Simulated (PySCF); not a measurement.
# H6OP2Si2: NMR shifts at several levels of theory, part 2 of 2

PySCF 2.14.0. Atoms count from 0.

## 9. Nuclear shieldings: PBE0/aug-cc-pVDZ

The job: settings as JSON, then the geometry in Å.

```
{"job": {"kind": "nmr", "xc": "PBE0", "basis": "aug-cc-pVDZ", "pop": true}, "charge": 0, "multiplicity": 1}
P      2.388182     0.022381    -0.246437
Si     0.354184    -0.045132     0.727639
O     -0.576024    -1.330276     0.130539
Si    -1.841798    -0.498654    -0.625564
P     -1.056983     1.574462    -0.058862
H      2.972762    -0.897080     0.681390
H      2.754367     1.169039     0.528139
H      0.413987    -0.106602     2.217139
H     -1.901661    -0.759178    -2.091768
H     -3.150001    -0.832890     0.003940
H     -0.318664     1.677020    -1.282987
```

Method: GIAO PBE0/aug-cc-pVDZ NMR shielding, non-relativistic, gas phase.

What it wrote:

```text
coarse grid: 11304 points
cycle   1  E = -1339.9070848621  dE =  4.272e-01  |g| = 7.325e-01  |ddm| = 6.655e+00
cycle   2  E = -1339.5719835958  dE =  3.351e-01  |g| = 1.465e+00  |ddm| = 3.093e+00
cycle   3  E = -1340.0118346461  dE = -4.399e-01  |g| = 1.005e-01  |ddm| = 2.069e+00
cycle   4  E = -1340.0140430252  dE = -2.208e-03  |g| = 5.704e-02  |ddm| = 4.214e-01
cycle   5  E = -1340.0152745830  dE = -1.232e-03  |g| = 7.047e-03  |ddm| = 1.593e-01
cycle   6  E = -1340.0152919840  dE = -1.740e-05  |g| = 2.122e-03  |ddm| = 2.110e-02
cycle   7  E = -1340.0152935745  dE = -1.590e-06  |g| = 4.012e-04  |ddm| = 6.038e-03
final grid: 91144 points
cycle   8  E = -1340.0344186565  dE = -6.672e-06  |g| = 4.961e-03  |ddm| = 9.523e-02
cycle   9  E = -1340.0344114906  dE =  7.166e-06  |g| = 7.929e-03  |ddm| = 2.070e-02
cycle  10  E = -1340.0344238311  dE = -1.234e-05  |g| = 8.851e-04  |ddm| = 1.191e-02
cycle  11  E = -1340.0344240556  dE = -2.245e-07  |g| = 1.049e-04  |ddm| = 2.201e-03
cycle  12  E = -1340.0344240597  dE = -4.170e-09  |g| = 3.634e-05  |ddm| = 3.662e-04
cycle  13  E = -1340.0344240602  dE = -4.923e-10  |g| = 8.421e-06  |ddm| = 1.152e-04
converged SCF energy = -1340.0344240602

GIAO shielding tensors (ppm)
atom      isotropic    diamagn.    paramagn.     s11        s22        s33       span
  0 P      608.943     967.295    -358.352    563.466    628.389    634.975     71.510
  1 Si     376.472     886.231    -509.759    313.065    371.943    444.407    131.342
  2 O      245.414     384.243    -138.829    166.909    258.802    310.531    143.622
  3 Si     407.612     889.165    -481.553    352.858    384.387    485.591    132.733
  4 P      587.802     967.749    -379.947    450.223    617.221    695.961    245.738
  5 H       29.036      27.844       1.192     24.323     26.050     36.737     12.414
  6 H       29.796      28.646       1.150     25.108     27.761     36.519     11.411
  7 H       24.302      26.456      -2.154     21.279     23.206     28.421      7.142
  8 H       24.992      27.859      -2.867     22.212     22.733     30.032      7.820
  9 H       25.243      27.404      -2.161     21.889     23.460     30.380      8.491
 10 H       28.725      28.485       0.240     25.411     27.673     33.092      7.681
```

It took 21 s on 1 thread of Intel Xeon Platinum 8488C, shared host; peak memory 0.93 GiB.

In short: δ P4 -215.8, P0 -236.9, Si1 40.2, Si3 9.1, H7 7.09, H8 6.40 ppm.

## 10. NMR shieldings: PBE0/IGLO-III

Same as in step 9 but for these lines:

```diff
@@ -1,2 +1,2 @@
-{"job": {"kind": "nmr", "xc": "PBE0", "basis": "aug-cc-pVDZ", "pop": true}, "charge": 0, "multiplicity": 1}
+{"job": {"kind": "nmr", "xc": "PBE0", "basis": "IGLO-III", "pop": true}, "charge": 0, "multiplicity": 1}
 P      2.388182     0.022381    -0.246437
```

With the program's defaults for keys left out, this is: GIAO PBE0/IGLO-III NMR shielding, non-relativistic, gas phase.

What it wrote:

```text
coarse grid: 11304 points
cycle   1  E = -1339.9753759845  dE =  2.936e-01  |g| = 8.223e-01  |ddm| = 2.727e+00
cycle   2  E = -1339.6199776929  dE =  3.554e-01  |g| = 1.558e+00  |ddm| = 1.126e+00
cycle   3  E = -1340.0854229660  dE = -4.654e-01  |g| = 1.385e-01  |ddm| = 8.614e-01
cycle   4  E = -1340.0889496781  dE = -3.527e-03  |g| = 6.570e-02  |ddm| = 1.767e-01
cycle   5  E = -1340.0901701927  dE = -1.221e-03  |g| = 1.195e-02  |ddm| = 7.603e-02
cycle   6  E = -1340.0902002384  dE = -3.005e-05  |g| = 3.579e-03  |ddm| = 1.368e-02
cycle   7  E = -1340.0902035222  dE = -3.284e-06  |g| = 7.248e-04  |ddm| = 3.978e-03
final grid: 91144 points
cycle   8  E = -1340.1050266646  dE = -6.703e-05  |g| = 6.768e-03  |ddm| = 2.547e-02
cycle   9  E = -1340.1050191505  dE =  7.514e-06  |g| = 8.913e-03  |ddm| = 7.656e-03
cycle  10  E = -1340.1050319975  dE = -1.285e-05  |g| = 1.904e-03  |ddm| = 4.598e-03
cycle  11  E = -1340.1050325888  dE = -5.913e-07  |g| = 3.543e-04  |ddm| = 1.236e-03
cycle  12  E = -1340.1050326196  dE = -3.084e-08  |g| = 1.370e-04  |ddm| = 4.825e-04
cycle  13  E = -1340.1050326250  dE = -5.351e-09  |g| = 2.143e-05  |ddm| = 1.454e-04
cycle  14  E = -1340.1050326251  dE = -1.339e-10  |g| = 2.781e-06  |ddm| = 2.523e-05
converged SCF energy = -1340.1050326251

GIAO shielding tensors (ppm)
atom      isotropic    diamagn.    paramagn.     s11        s22        s33       span
  0 P      563.321     969.330    -406.009    510.634    584.785    594.543     83.909
  1 Si     309.595     886.019    -576.424    245.580    306.065    377.140    131.560
  2 O      219.607     399.903    -180.296    132.537    237.293    288.991    156.453
  3 Si     341.883     887.395    -545.513    291.521    315.409    418.719    127.199
  4 P      543.883     971.981    -428.098    397.323    576.798    657.528    260.205
  5 H       28.994      29.278      -0.284     24.465     25.934     36.582     12.117
  6 H       29.741      29.411       0.330     25.234     27.598     36.391     11.157
  7 H       24.393      29.463      -5.070     21.615     23.411     28.153      6.538
  8 H       25.059      29.059      -4.000     22.464     22.897     29.816      7.352
  9 H       25.295      28.961      -3.666     22.064     23.660     30.162      8.098
 10 H       28.795      30.965      -2.170     25.445     27.634     33.304      7.859
```

Wall time 36 s (1 thread of Intel Xeon Platinum 8488C, shared host); peak memory 1.1 GiB.

Key values: δ P4 -237.1, P0 -256.6, Si1 35.7, Si3 3.5, H7 6.98, H8 6.31 ppm.

## 11. Nuclear shieldings: PBE0/pcSseg-0

Same as in step 10 but for these lines:

```diff
@@ -1,2 +1,2 @@
-{"job": {"kind": "nmr", "xc": "PBE0", "basis": "IGLO-III", "pop": true}, "charge": 0, "multiplicity": 1}
+{"job": {"kind": "nmr", "xc": "PBE0", "basis": "pcSseg-0", "pop": true}, "charge": 0, "multiplicity": 1}
 P      2.388182     0.022381    -0.246437
```

Level: GIAO PBE0/pcSseg-0 NMR shielding, non-relativistic, gas phase.

What it wrote:

```text
coarse grid: 11304 points
cycle   1  E = -1338.0416840301  dE =  4.084e-01  |g| = 7.735e-01  |ddm| = 3.513e+00
cycle   2  E = -1337.7227260624  dE =  3.190e-01  |g| = 1.483e+00  |ddm| = 3.212e+00
cycle   3  E = -1338.1637897848  dE = -4.411e-01  |g| = 1.569e-01  |ddm| = 2.331e+00
cycle   4  E = -1338.1710316251  dE = -7.242e-03  |g| = 5.994e-02  |ddm| = 4.343e-01
cycle   5  E = -1338.1723011884  dE = -1.270e-03  |g| = 8.399e-03  |ddm| = 1.381e-01
cycle   6  E = -1338.1723215983  dE = -2.041e-05  |g| = 2.147e-03  |ddm| = 2.135e-02
cycle   7  E = -1338.1723231803  dE = -1.582e-06  |g| = 5.751e-04  |ddm| = 6.287e-03
final grid: 91144 points
cycle   8  E = -1338.2996202105  dE = -1.077e-05  |g| = 2.935e-03  |ddm| = 2.184e-02
cycle   9  E = -1338.2996193520  dE =  8.585e-07  |g| = 3.642e-03  |ddm| = 1.110e-02
cycle  10  E = -1338.2996224417  dE = -3.090e-06  |g| = 5.510e-04  |ddm| = 5.920e-03
cycle  11  E = -1338.2996225052  dE = -6.350e-08  |g| = 9.170e-05  |ddm| = 8.856e-04
cycle  12  E = -1338.2996225080  dE = -2.801e-09  |g| = 3.688e-05  |ddm| = 2.845e-04
cycle  13  E = -1338.2996225085  dE = -4.950e-10  |g| = 4.846e-06  |ddm| = 8.192e-05
converged SCF energy = -1338.2996225085

GIAO shielding tensors (ppm)
atom      isotropic    diamagn.    paramagn.     s11        s22        s33       span
  0 P      614.347     964.854    -350.506    559.655    628.988    654.399     94.743
  1 Si     298.190     876.215    -578.024    195.030    283.931    415.610    220.581
  2 O      283.050     401.801    -118.751    163.851    254.499    430.800    266.948
  3 Si     336.183     876.895    -540.713    224.919    310.515    473.114    248.194
  4 P      559.969     966.178    -406.210    326.351    614.468    739.088    412.737
  5 H       30.211      29.432       0.780     24.775     27.036     38.823     14.048
  6 H       31.137      29.586       1.551     25.795     28.445     39.170     13.375
  7 H       25.576      28.709      -3.132     22.014     23.804     30.911      8.898
  8 H       26.086      27.837      -1.751     22.145     24.118     31.995      9.850
  9 H       26.241      28.476      -2.236     21.864     24.670     32.188     10.323
 10 H       29.634      29.796      -0.162     25.884     28.379     34.640      8.756
```

Run time: 5.7 s. Hardware: 1 thread of Intel Xeon Platinum 8488C, shared host; peak memory 0.5 GiB.

In short: δ P4 -278.6, P0 -332.9, Si1 50.3, Si3 12.3, H7 7.26, H8 6.75 ppm.

## 12. Side by side: NMR shifts

Shifts (ppm) of some atoms, chosen among heavy atoms and hydrogens apart, with basis size and wall time:

| run | H8 | H9 | P4 | P0 | Si1 | Si3 | O2 | functions | time |
| --- | --- | --- | --- | --- | --- | --- | --- | --- | --- |
| PBE0/6-31G* | 6.30 | 6.12 | -193.6 | -211.3 | 63.5 | 37.3 | 75.3 | 98 | 9.9 s |
| PBE0/6-311+G(2d,p) | 6.44 | 6.22 | -239.5 | -257.6 | 38.7 | 6.7 | 102.3 | 203 | 25 s |
| PBE0/def2-SVP | 6.01 | 5.85 | -206.4 | -227.6 | 34.1 | 3.4 | 100.0 | 116 | 10 s |
| PBE0/def2-TZVP | 6.45 | 6.21 | -243.8 | -264.6 | 36.6 | 4.6 | 114.3 | 215 | 27 s |
| PBE0/cc-pVDZ | 6.10 | 5.90 | -196.8 | -219.6 | 40.2 | 12.3 | 97.8 | 116 | 11 s |
| PBE0/cc-pVTZ | 6.25 | 6.02 | -233.5 | -254.8 | 35.4 | 6.4 | 105.5 | 250 | 33 s |
| PBE0/aug-cc-pVDZ | 6.40 | 6.15 | -215.8 | -236.9 | 40.2 | 9.1 | 90.5 | 185 | 21 s |
| PBE0/IGLO-III | 6.31 | 6.08 | -237.1 | -256.6 | 35.7 | 3.5 | 107.6 | 271 | 36 s |
| PBE0/pcSseg-0 | 6.75 | 6.59 | -278.6 | -332.9 | 50.3 | 12.3 | 54.8 | 73 | 5.7 s |

## 13. Summary of results

What follows sums up all 2 parts.

| quantity | value |
| --- | --- |
| point group | C1 |
| rotational constants (main isotopes) | 3.29, 1.31, 1.09 GHz |
| 1H shifts against TMS (PBE0/6-31G*, means over atoms taken as alike) | 6.84, 6.30, 6.12, 2.63, 2.03 ppm |
| 31P shifts against H3PO4 (PBE0/6-31G*) | -193.6, -211.3 ppm |
| 29Si shifts against TMS (PBE0/6-31G*) | 63.5, 37.3 ppm |
| 17O shifts against H2O (PBE0/6-31G*) | 75.3 ppm |
| range of the shift of P0 | -332.9 to -211.3 ppm |

Single values in the summary come from the first sound run of each kind (PBE0/6-31G*), which need not be the best level. The start of the PBE0/def2-SVP relaxation was shaken at random by about 0.01 Å, so part of the energy gained, and of the first lengths quoted, undoes that. Over 6 steps the energy fell by 0.481 eV; of the close pairs, O2–Si3 changed most, 1.609 to 1.693 Å. No frequency check was run at this level, so the end point may be a saddle. At PBE0/6-31G*: The largest span, 260 ppm, is at P4, where the paramagnetic term is -398 ppm. In ppm, P0 moves most: its shift spreads over 121.6 ppm, from -332.9 (PBE0/pcSseg-0) to -211.3 (PBE0/6-31G*). Most of that comes from the computed reference, not from the atom's own shielding.
